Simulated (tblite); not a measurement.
# C7H12BNO: the cost of one run

The runs use tblite 0.8.0 and PySCF 2.14.0, with density-fitted response routines of our own; the level of theory stands in each step. All values are computed, except where a source is named. Atoms are numbered from 0 throughout.

### Step 1. The molecule as given

22 atoms, charge 0, multiplicity 1; geometry from: force field or distance geometry start.

Bonds of the start (Å): C0–O1 1.42, O1–C2 1.39, C2–B3 1.55, B3–N4 1.52, N4–C5 1.33, C5–C6 1.39, C6–C7 1.37, C7–C8 1.37, C8–C9 1.36, C9–N4 1.37, C0–H10 1.12, C0–H11 1.08, C0–H12 1.12, C2–H13 1.12, C2–H14 1.11, B3–H15 1.20, B3–H16 1.21, C5–H17 1.08, C6–H18 1.09, C7–H19 1.09, C8–H20 1.10, C9–H21 1.08.

### Step 2. Geometry optimisation with GFN2-xTB

Job settings and geometry (Å):

```
{"job": {"kind": "relax", "xc": "GFN2-xTB", "basis": "xTB"}, "charge": 0, "multiplicity": 1}
C      3.316600     1.072300     0.243500
O      2.040000     0.698800     0.737300
C      1.825400    -0.520100     0.107600
B      0.483600    -1.237000     0.415900
N     -0.798900    -0.489100     0.087400
C     -0.870000     0.810500    -0.183200
C     -2.074400     1.430400    -0.490400
C     -3.227000     0.684800    -0.517900
C     -3.126400    -0.658700    -0.248000
C     -1.940300    -1.242600     0.053300
H      4.075900     0.295100     0.501700
H      3.658600     2.030100     0.619500
H      3.311300     1.063400    -0.872600
H      2.651500    -1.183000     0.480900
H      2.045300    -0.383400    -0.968500
H      0.360600    -1.666000     1.529900
H      0.451800    -2.223500    -0.280800
H      0.017200     1.420100    -0.162000
H     -2.132900     2.500000    -0.695600
H     -4.160700     1.187300    -0.757900
H     -4.037700    -1.267600    -0.265600
H     -1.880000    -2.302400     0.264000
```

Launch:

```sh
OMP_NUM_THREADS=1 python probes_run.py task.json out
```

One launch serves the whole session: the jobs run in the order shown.

Q: Estimate the wall time and peak memory of this first job on 1 thread of Arm Neoverse N1, shared host.

About 2.7 s, with a peak of 0.18 GiB.
